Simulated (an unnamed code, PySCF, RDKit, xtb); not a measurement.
# C5H7F3Si: which of the isomers drawn lies lowest?, part 3 of 3

A sample of isomers of C5H7F3Si is drawn. Aim: find which of them has the lowest free energy at 298.15 K, then its properties. The sample is small against all isomers, and the most stable one of this formula need not be in it.

xtb, the unnamed code and PySCF; isolated molecules. The steps go on from the part before.

## Step 15: NMR shieldings (GIAO PBE0/pcSseg-1)

An in-house driver calls PySCF's response routines at GIAO PBE0/pcSseg-1; it has no typed input.

Standard output:

```text
coarse grid: 14656 points
cycle   1  E = -782.9299274830  dE =  1.174e+00  |g| = 8.701e-01  |ddm| = 3.700e+00
cycle   2  E = -782.8157586348  dE =  1.142e-01  |g| = 1.253e+00  |ddm| = 1.396e+00
cycle   3  E = -783.0596349785  dE = -2.439e-01  |g| = 8.781e-02  |ddm| = 8.591e-01
cycle   4  E = -783.0607701412  dE = -1.135e-03  |g| = 4.760e-02  |ddm| = 1.118e-01
cycle   5  E = -783.0612562164  dE = -4.861e-04  |g| = 1.130e-02  |ddm| = 4.906e-02
cycle   6  E = -783.0612786964  dE = -2.248e-05  |g| = 5.348e-03  |ddm| = 1.346e-02
cycle   7  E = -783.0612860010  dE = -7.305e-06  |g| = 7.731e-04  |ddm| = 5.313e-03
final grid: 140384 points
cycle   8  E = -783.1334993648  dE = -4.398e-05  |g| = 7.829e-03  |ddm| = 3.162e-02
cycle   9  E = -783.1334906002  dE =  8.765e-06  |g| = 1.033e-02  |ddm| = 1.625e-02
cycle  10  E = -783.1335139241  dE = -2.332e-05  |g| = 8.679e-04  |ddm| = 9.256e-03
cycle  11  E = -783.1335140314  dE = -1.074e-07  |g| = 2.944e-04  |ddm| = 8.788e-04
cycle  12  E = -783.1335140449  dE = -1.351e-08  |g| = 8.921e-05  |ddm| = 2.715e-04
cycle  13  E = -783.1335140463  dE = -1.392e-09  |g| = 3.658e-05  |ddm| = 8.930e-05
cycle  14  E = -783.1335140466  dE = -3.006e-10  |g| = 9.888e-06  |ddm| = 3.527e-05
converged SCF energy = -783.1335140466

GIAO shielding tensors (ppm)
atom      isotropic    diamagn.    paramagn.     s11        s22        s33       span
  0 C       66.352     236.826    -170.474     54.276     69.805     74.976     20.701
  1 C       36.390     265.136    -228.746    -73.217     55.339    127.049    200.266
  2 C       43.323     254.995    -211.671    -62.099     54.217    137.851    199.950
  3 C      163.563     256.433     -92.870    152.043    161.479    177.167     25.124
  4 C      169.896     253.639     -83.743    161.089    169.331    179.267     18.178
  5 F      307.270     470.218    -162.947    199.944    333.917    387.951    188.007
  6 F      306.310     473.427    -167.116    198.951    333.759    386.221    187.270
  7 F      368.760     465.575     -96.815    349.690    371.437    385.152     35.462
  8 Si     308.685     876.838    -568.153    266.361    316.398    343.297     76.936
  9 H       25.249      28.012      -2.763     23.224     24.206     28.316      5.092
 10 H       25.023      32.738      -7.715     22.853     24.424     27.791      4.937
 11 H       29.631      30.571      -0.940     25.434     26.868     36.591     11.158
 12 H       29.467      28.706       0.761     25.673     26.650     36.079     10.406
 13 H       25.640      27.801      -2.160     22.438     23.557     30.926      8.488
 14 H       29.560      30.968      -1.408     24.386     28.152     36.142     11.756
 15 H       29.301      29.391      -0.090     24.375     28.318     35.210     10.835
```

Isotropic shieldings, averaged over atoms that the bond graph makes equivalent (absolute, not shifts):

| atoms | shielding (ppm) |
| --- | --- |
| C1 | 66.4 |
| C2 | 36.4 |
| C3 | 43.3 |
| C4 | 163.6 |
| C5 | 169.9 |
| F6, F7 | 306.8 |
| F8 | 368.8 |
| Si9 | 308.7 |
| H10 | 25.25 |
| H11 | 25.02 |
| H12, H13 | 29.55 |
| H14 | 25.64 |
| H15, H16 | 29.43 |

## Step 16: The cation at the same geometry (PBE0/def2-SVPD)

Contents of input.yaml:

```yaml
crystal:
  periodic: [false, false, false]
  atoms:
    - {symbol: C, position_ang: [0.130356, -2.019057, 1.420274]}
    - {symbol: C, position_ang: [0.142016, -1.055700, 0.280286]}
    - {symbol: C, position_ang: [-0.880665, -0.963345, -0.585903]}
    - {symbol: C, position_ang: [-0.803688, 0.040088, -1.702736]}
    - {symbol: C, position_ang: [1.338591, -0.154900, 0.108169]}
    - {symbol: F, position_ang: [1.201544, -2.846192, 1.346812]}
    - {symbol: F, position_ang: [0.231759, -1.351294, 2.596582]}
    - {symbol: F, position_ang: [1.902826, 0.131419, -2.714428]}
    - {symbol: Si, position_ang: [0.952508, 0.705227, -1.519618]}
    - {symbol: H, position_ang: [-0.784724, -2.635778, 1.447796]}
    - {symbol: H, position_ang: [-1.762823, -1.606131, -0.482058]}
    - {symbol: H, position_ang: [-1.573244, 0.824659, -1.591920]}
    - {symbol: H, position_ang: [-0.979962, -0.423162, -2.688671]}
    - {symbol: H, position_ang: [1.101613, 2.185299, -1.540566]}
    - {symbol: H, position_ang: [1.433322, 0.539600, 0.960294]}
    - {symbol: H, position_ang: [2.273913, -0.738147, 0.073432]}
basis:
  gaussian: {orbitals: def2-SVPD}
total_charge: 1
magnetization: {spin_polarized: true, initial_magnetization: 1}
hamiltonian: {xc: pbe0}
```

Run with:

```bash
dft run input.yaml --threads 4 --pin off --max-ram 7830MiB --events-out events.jsonl --progress --plain --runs-dir runs
```

Standard output, shortened:

```text
Warning: RAYON_NUM_THREADS=4 ignored (pool sized by the plan → 4); use --threads N
Functional definition: PBE0
  name "PBE0"
[...]
2093 factors; their error is unknown
[...]
mean field -21290.18915832 eV, -782.4000205596 hartree, gradient 1.0e-5 eV, S^2 0.752735; 4 other end points of the search recorded, 0 dependent functions left out
reference -21290.18920398 eV, -782.4000222377 hartree; 39, 38 occupied and 210, 211 virtual orbitals, 2093 factors
Total energy: -21290.18920398 eV, -782.4000222377 hartree
```

It took 27 s on 4 threads of Arm Neoverse V1, shared host; peak memory 1.2 GiB.

Difference from the parent: 9.83 eV.

## Step 17: The anion at the same geometry (PBE0/def2-SVPD)

Changes to input.yaml since step 16:

```diff
@@ -21,4 +21,5 @@
   gaussian: {orbitals: def2-SVPD}
-total_charge: 1
+total_charge: -1
 magnetization: {spin_polarized: true, initial_magnetization: 1}
 hamiltonian: {xc: pbe0}
+scf: {lower_state_search: "off"}
```

Run with:

```bash
dft run input.yaml --threads 4 --pin off --max-ram 7830MiB --events-out events.jsonl --progress --plain --runs-dir runs
```

Standard output, shortened:

```text
Warning: RAYON_NUM_THREADS=4 ignored (pool sized by the plan → 4); use --threads N
Functional definition: PBE0
  name "PBE0"
[...]
2093 factors; their error is unknown
[...]
mean field -21298.69198053 eV, -782.7124935125 hartree, gradient 2.7e-6 eV, S^2 0.754272; 0 other end points of the search recorded, 0 dependent functions left out
reference -21298.69203223 eV, -782.7124954124 hartree; 40, 39 occupied and 209, 210 virtual orbitals, 2093 factors
Total energy: -21298.69203223 eV, -782.7124954124 hartree
Checks for a lower state left out: stability, starts, cluster_reference, orbital_swaps, neighbouring_geometries, increment
```

It took 24 s on 4 threads of Arm Neoverse V1, shared host; peak memory 1.2 GiB.

Parent less the species with the added electron: -1.32 eV. The extra electron isn't bound at this geometry, so the number measures the basis, not the molecule.

## Step 18: The triplet at the same geometry (PBE0/def2-SVPD)

Changes to input.yaml since step 17:

```diff
@@ -1 +1,4 @@
+basis:
+  gaussian:
+    orbitals: def2-SVPD
 crystal:
@@ -19,7 +22,6 @@
     - {symbol: H, position_ang: [2.273913, -0.738147, 0.073432]}
-basis:
-  gaussian: {orbitals: def2-SVPD}
-total_charge: -1
-magnetization: {spin_polarized: true, initial_magnetization: 1}
-hamiltonian: {xc: pbe0}
-scf: {lower_state_search: "off"}
+magnetization:
+  spin_polarized: true
+  initial_magnetization: 2
+hamiltonian:
+  xc: pbe0
```

Run with:

```bash
dft run input.yaml --threads 4 --pin off --max-ram 7830MiB --events-out events.jsonl --progress --plain --runs-dir runs
```

Standard output, shortened:

```text
Warning: RAYON_NUM_THREADS=4 ignored (pool sized by the plan → 4); use --threads N
Functional definition: PBE0
  name "PBE0"
[...]
2093 factors; their error is unknown
[...]
mean field -21295.87285828 eV, -782.6088926806 hartree, gradient 2.1e-5 eV, S^2 2.008798; 0 other end points of the search recorded, 0 dependent functions left out
reference -21295.87290423 eV, -782.6088943695 hartree; 40, 38 occupied and 209, 211 virtual orbitals, 2093 factors
Total energy: -21295.87290423 eV, -782.6088943695 hartree
```

Run time: 17 s. Hardware: 4 threads of Arm Neoverse V1, shared host; peak memory 1.2 GiB.

It lies 4.14 eV above the singlet.

## Step 19: Results

The summary covers parts 1 to 3.

| quantity | value |
| --- | --- |
| lowest structure found | FC(F)C1=CC[Si@H](F)C1, singlet |
| next finalist | C=C1[C@@H](F)C[C@H](F)[Si@H]1F, singlet, 18.2 kcal/mol higher in G |
| share at equilibrium, among the finalists | 100.0 % |
| funnel | 35 starts, 33 minima at GFN2-xTB, 8 screening runs, 3 relaxed, 3 ranked |
| dipole moment (PBE0/def2-SVPD) | 2.71 D |
| HOMO energy (PBE0/def2-SVPD) | -7.87 eV |
| LUMO energy (PBE0/def2-SVPD) | -0.47 eV |
| HOMO–LUMO gap (PBE0/def2-SVPD) | 7.40 eV |
| lowest excitation (TD-PBE0/def2-SVPD) | 6.87 eV (f = 0.003) |
| strongest of the states computed, same level | 6.98 eV (f = 0.256) |
| lowest triplet excitation, same level, Tamm-Dancoff | 4.19 eV |
| vertical ionisation energy | 9.83 eV |
| vertical electron affinity | -1.32 eV (unbound: the value depends on the basis) |
| vertical triplet less singlet | +4.14 eV |

The search ends on `FC(F)C1=CC[Si@H](F)C1`. Among the finalists first place is clear (18.2 kcal/mol); structures outside the list aren't covered. GFN2-xTB, HF/STO-3G, r2SCAN-D4/def2-SVP, PBE0-D3(BJ)/def2-SVP, HF/def2-SVP and MP2/def2-SVP already put its bonding pattern lowest among the structures in one piece. 2 minima inside the window were never screened. The search is not exhaustive (a finite list of starts, one conformer a finalist), so a lower isomer can't be ruled out. Only 14 drawn patterns were tried, so whole families of isomers are missing, and the result ranks this sample alone. The lowest isomer need not be the one that is made and kept in a bottle, which depends on barriers.
